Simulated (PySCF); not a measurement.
# C₃H₁₁AlOSi: NMR shifts, electronic excitations and K edges in gas and solvents

Aim: compute the NMR shifts, electronic excitations and K edges of C₃H₁₁AlOSi (`C[Si](C)(C)[O][AlH2]`), and see what a dielectric continuum does where one was used.

Programs: PySCF 2.14.0, with density-fitted response routines of our own. Each step states its level of theory. These are calculated values for one molecule, in the gas phase or a continuum, unless marked as measured. Atoms count from 0, in the outputs and in this text.

## 1. Starting geometry

17 atoms, charge 0, multiplicity 1; geometry from: GFN2-xTB. The atoms were then displaced at random by about 0.01 Å, so the start is not that level's minimum.

Bonds of the start (Å): C0–Si1 1.90, Si1–C2 1.91, Si1–C3 1.88, Si1–O4 1.66, O4–Al5 1.66, C0–H6 1.07, C0–H7 1.11, C0–H8 1.11, C2–H9 1.09, C2–H10 1.07, C2–H11 1.11, C3–H12 1.10, C3–H13 1.05, C3–H14 1.11, Al5–H15 1.55, Al5–H16 1.53.

## 2. Relaxing the molecule at PBE0-D3(BJ)/def2-SVP

What the job is given:

```
{"job": {"xc": "PBE0", "basis": "def2-SVP", "d3": "d3bj", "grid": 1, "shake": 0.01, "kind": "geom"}, "charge": 0, "multiplicity": 1}
C      0.534520     1.495960    -1.342130
Si    -0.242590     0.128080    -0.282610
C     -1.485560     0.818510     0.994840
C     -0.996060    -1.227980    -1.352950
O      1.008060    -0.575000     0.551140
Al     2.252180    -1.259260     1.410220
H      1.255380     1.127520    -2.047150
H     -0.236360     2.039170    -1.925110
H      1.016010     2.266310    -0.710860
H     -1.851340     0.028440     1.653520
H     -2.322790     1.293770     0.530730
H     -0.987220     1.560590     1.651760
H     -1.427180    -2.037310    -0.746490
H     -0.327260    -1.644840    -2.042010
H     -1.868570    -0.853880    -1.924620
H      3.478480    -0.411660     1.820730
H      2.183800    -2.736610     1.796400
```

Command:

```bash
> OMP_NUM_THREADS=1 python probes_run.py task.json out
```

One launch serves the whole session: the jobs run in the order shown.

Standard output:

```text
step   0  E = -727.42977473  max force = 0.039139
step   1  E = -727.43678984  max force = 0.008168
step   2  E = -727.43745213  max force = 0.003189
step   3  E = -727.43753406  max force = 0.000633
step   4  E = -727.43755308  max force = 0.000663
step   5  E = -727.43755996  max force = 0.000479
step   6  E = -727.43756211  max force = 0.000250
optimisation converged
```

It took 53 s on 1 thread of AMD EPYC 7B13, shared host; peak memory 0.67 GiB.

The steps of the relaxation:

```csv
step,energy from step 0 (eV),largest force component (eV/Å)
0,0.0000,2.0126
1,-0.1909,0.4200
2,-0.2089,0.1640
3,-0.2111,0.0326
4,-0.2117,0.0341
5,-0.2118,0.0246
6,-0.2119,0.0129
```

Distances of close pairs at the start and the end, largest changes first:

```csv
bond,before (Å),after (Å),change (Å)
Al5–H16,1.529,1.586,+0.057
C3–H13,1.047,1.102,+0.055
Al5–H15,1.546,1.586,+0.039
Si1–C2,1.911,1.876,-0.036
C2–H10,1.069,1.102,+0.033
O4–Al5,1.660,1.693,+0.033
C0–H6,1.074,1.102,+0.028
C0–Si1,1.897,1.875,-0.021
```

The end geometry stands in the next job.

```
                         at the end point                value
rotational constants (GHz, main isotopes)  3.063, 1.250, 1.238
                        dipole moment (D)                 0.67
```

## 3. NMR shieldings: PBE0/pcSseg-1 in dichloromethane

What the job is given:

```
{"job": {"kind": "nmr", "xc": "PBE0", "basis": "pcSseg-1", "solvent": "dichloromethane", "pop": true}, "charge": 0, "multiplicity": 1}
C      0.431704     1.450404    -1.410226
Si    -0.223032     0.119591    -0.262625
C     -1.396047     0.861772     0.998951
C     -1.087825    -1.221834    -1.247094
O      1.059634    -0.559071     0.549911
Al     2.355899    -1.248911     1.391910
H      1.151173     1.029367    -2.130230
H     -0.382802     1.921480    -1.983447
H      0.946584     2.240676    -0.841466
H     -1.774414     0.089619     1.687342
H     -2.263910     1.330264     0.507534
H     -0.890729     1.634706     1.599372
H     -1.466417    -2.013719    -0.581868
H     -0.397733    -1.687766    -1.968343
H     -1.942593    -0.815645    -1.811332
H      3.598923    -0.332787     1.751855
H      2.274945    -2.782923     1.785237
```

With the program's defaults for keys left out, this is: GIAO PBE0/pcSseg-1 NMR shielding, non-relativistic, IEF-PCM dichloromethane.

Standard output:

```text
coarse grid: 14416 points
cycle   1  E = -727.4872245217  dE =  1.422e-01  |g| = 9.293e-01  |ddm| = 3.567e+00
cycle   2  E = -727.1430277895  dE =  3.442e-01  |g| = 1.588e+00  |ddm| = 1.845e+00
cycle   3  E = -727.6497752201  dE = -5.067e-01  |g| = 2.220e-01  |ddm| = 1.373e+00
cycle   4  E = -727.6598593170  dE = -1.008e-02  |g| = 5.137e-02  |ddm| = 1.896e-01
cycle   5  E = -727.6605114781  dE = -6.522e-04  |g| = 7.469e-03  |ddm| = 4.558e-02
cycle   6  E = -727.6605255064  dE = -1.403e-05  |g| = 2.043e-03  |ddm| = 1.076e-02
cycle   7  E = -727.6605265418  dE = -1.035e-06  |g| = 2.841e-04  |ddm| = 2.607e-03
final grid: 127744 points
cycle   8  E = -727.7046230701  dE = -1.599e-05  |g| = 9.767e-03  |ddm| = 1.817e-02
cycle   9  E = -727.7046017330  dE =  2.134e-05  |g| = 1.446e-02  |ddm| = 1.612e-02
cycle  10  E = -727.7046426982  dE = -4.097e-05  |g| = 1.788e-03  |ddm| = 1.004e-02
cycle  11  E = -727.7046433385  dE = -6.404e-07  |g| = 9.656e-05  |ddm| = 1.240e-03
cycle  12  E = -727.7046433403  dE = -1.775e-09  |g| = 2.224e-05  |ddm| = 1.139e-04
cycle  13  E = -727.7046433404  dE = -7.685e-11  |g| = 5.214e-06  |ddm| = 2.332e-05
converged SCF energy = -727.7046433404

GIAO shielding tensors (ppm)
atom      isotropic    diamagn.    paramagn.     s11        s22        s33       span
  0 C      182.789     256.504     -73.715    174.083    182.862    191.421     17.338
  1 Si     338.168     880.348    -542.180    324.880    326.952    362.671     37.792
  2 C      182.387     256.850     -74.462    173.284    182.536    191.342     18.058
  3 C      182.801     256.536     -73.735    174.211    182.787    191.405     17.194
  4 O      227.497     397.224    -169.727    166.035    223.861    292.595    126.561
  5 Al     401.815     794.220    -392.405    352.235    386.922    466.288    114.053
  6 H       31.024      31.138      -0.114     27.189     28.612     37.273     10.084
  7 H       31.299      30.648       0.651     27.342     28.659     37.896     10.553
  8 H       30.960      31.386      -0.425     27.098     28.570     37.214     10.116
  9 H       31.008      31.578      -0.570     27.174     28.616     37.235     10.060
 10 H       31.283      30.833       0.450     27.341     28.634     37.875     10.534
 11 H       31.005      31.558      -0.554     27.169     28.605     37.239     10.070
 12 H       30.965      31.434      -0.469     27.106     28.576     37.214     10.108
 13 H       31.017      31.155      -0.138     27.180     28.602     37.269     10.088
 14 H       31.300      30.670       0.630     27.347     28.666     37.887     10.540
 15 H       26.981      29.026      -2.045     23.522     25.183     32.239      8.717
 16 H       26.979      29.026      -2.047     23.518     25.189     32.232      8.714
```

Run time: 22 s. Hardware: 1 thread of AMD EPYC 7B13, shared host; peak memory 0.95 GiB.

The references, computed at this level on geometries of the same kind, shield at (ppm): 1H TMS 31.24, 13C TMS 185.3, 29Si TMS 351.8, 17O H2O 342.0, 27Al AlH4- 480.5. Their shielding less the atom's gives the shift. The references are single molecules in the same continuum, so shifts against H2O, NH3, PH3, H3PO4 or CFCl3 are not on the usual liquid scales and can be off by tens of ppm. Shifts against hydride references such as AlH4− lie on their own scale. Atoms listed in one row are averaged.

```csv
atoms,environment,σ (ppm),δ (ppm)
"C0, C2, C3",methyl carbon bonded to Si,182.7,2.7
"H15, H16",hydrogen on an aluminium bonded to O,26.98,4.26
"H6, H7, H8, H9, H10 and 4 more",hydrogen on a methyl carbon bonded to Si,31.10,0.15
Si1,"silicon bonded to 3 C, O",338.2,13.6
O4,"oxygen bonded to Al, Si",227.5,114.6
Al5,"aluminium bonded to O, 2 H",401.8,78.7
```

The run also stored atomic charges by several schemes (e):

| atoms | Mulliken | IAO | Hirshfeld | ESP fit |
| --- | --- | --- | --- | --- |
| C0, C2, C3 | -0.67 | -0.74 | -0.22 | -0.81 |
| Si1 | 1.12 | 1.31 | 0.45 | 1.25 |
| O4 | -0.83 | -0.89 | -0.39 | -0.79 |
| Al5 | 1.03 | 0.93 | 0.59 | 1.11 |

Mayer bond orders: C0–Si1 0.94, Si1–C2 0.94, Si1–C3 0.94, Si1–O4 0.92, O4–Al5 0.90.

## 4. Shielding tensors: PBE0/pcSseg-1 in dimethylsulfoxide

The job, as its differences from that of step 3:

```diff
@@ -1,2 +1,2 @@
-{"job": {"kind": "nmr", "xc": "PBE0", "basis": "pcSseg-1", "solvent": "dichloromethane", "pop": true}, "charge": 0, "multiplicity": 1}
+{"job": {"kind": "nmr", "xc": "PBE0", "basis": "pcSseg-1", "solvent": "dimethylsulfoxide", "pop": false}, "charge": 0, "multiplicity": 1}
 C      0.431704     1.450404    -1.410226
```

Level: GIAO PBE0/pcSseg-1 NMR shielding, non-relativistic, IEF-PCM dimethylsulfoxide.

Standard output:

```text
coarse grid: 14416 points
cycle   1  E = -727.4887185712  dE =  1.408e-01  |g| = 9.284e-01  |ddm| = 3.568e+00
cycle   2  E = -727.1527467472  dE =  3.360e-01  |g| = 1.577e+00  |ddm| = 1.840e+00
cycle   3  E = -727.6510171562  dE = -4.983e-01  |g| = 2.198e-01  |ddm| = 1.364e+00
cycle   4  E = -727.6608867016  dE = -9.870e-03  |g| = 5.028e-02  |ddm| = 1.865e-01
cycle   5  E = -727.6615140635  dE = -6.274e-04  |g| = 7.093e-03  |ddm| = 4.472e-02
cycle   6  E = -727.6615265741  dE = -1.251e-05  |g| = 1.961e-03  |ddm| = 1.025e-02
cycle   7  E = -727.6615275368  dE = -9.627e-07  |g| = 2.843e-04  |ddm| = 2.588e-03
final grid: 127744 points
cycle   8  E = -727.7056229734  dE = -1.604e-05  |g| = 9.754e-03  |ddm| = 1.816e-02
cycle   9  E = -727.7056018177  dE =  2.116e-05  |g| = 1.442e-02  |ddm| = 1.609e-02
cycle  10  E = -727.7056425556  dE = -4.074e-05  |g| = 1.778e-03  |ddm| = 1.001e-02
cycle  11  E = -727.7056431875  dE = -6.318e-07  |g| = 9.459e-05  |ddm| = 1.227e-03
cycle  12  E = -727.7056431891  dE = -1.673e-09  |g| = 2.145e-05  |ddm| = 1.092e-04
cycle  13  E = -727.7056431892  dE = -6.844e-11  |g| = 4.840e-06  |ddm| = 2.225e-05
converged SCF energy = -727.7056431892

GIAO shielding tensors (ppm)
atom      isotropic    diamagn.    paramagn.     s11        s22        s33       span
  0 C      182.952     256.584     -73.632    174.230    183.010    191.614     17.384
  1 Si     338.130     880.350    -542.220    324.951    326.901    362.540     37.589
  2 C      182.542     256.917     -74.375    173.447    182.676    191.503     18.056
  3 C      182.964     256.616     -73.652    174.355    182.937    191.600     17.244
  4 O      228.842     397.240    -168.398    168.359    226.073    292.096    123.737
  5 Al     403.964     794.113    -390.149    356.663    387.569    467.660    110.997
  6 H       31.018      31.139      -0.121     27.173     28.604     37.277     10.104
  7 H       31.282      30.643       0.639     27.312     28.638     37.896     10.584
  8 H       30.970      31.399      -0.429     27.104     28.579     37.227     10.123
  9 H       31.004      31.579      -0.575     27.161     28.610     37.240     10.078
 10 H       31.271      30.830       0.441     27.318     28.619     37.877     10.559
 11 H       31.002      31.560      -0.558     27.158     28.602     37.245     10.087
 12 H       30.974      31.447      -0.473     27.111     28.585     37.226     10.115
 13 H       31.012      31.157      -0.145     27.166     28.596     37.274     10.107
 14 H       31.282      30.665       0.617     27.316     28.643     37.887     10.571
 15 H       27.035      29.079      -2.044     23.574     25.242     32.291      8.716
 16 H       27.034      29.079      -2.046     23.570     25.247     32.283      8.713
```

Wall time 18 s (1 thread of AMD EPYC 7B13, shared host); peak memory 0.9 GiB.

Key values: δ C0 2.7, Si1 13.6, O4 114.2, Al5 75.8, H15 4.20, H6 0.15 ppm (means over like atoms).

(Part 1 of 2 ends here.)
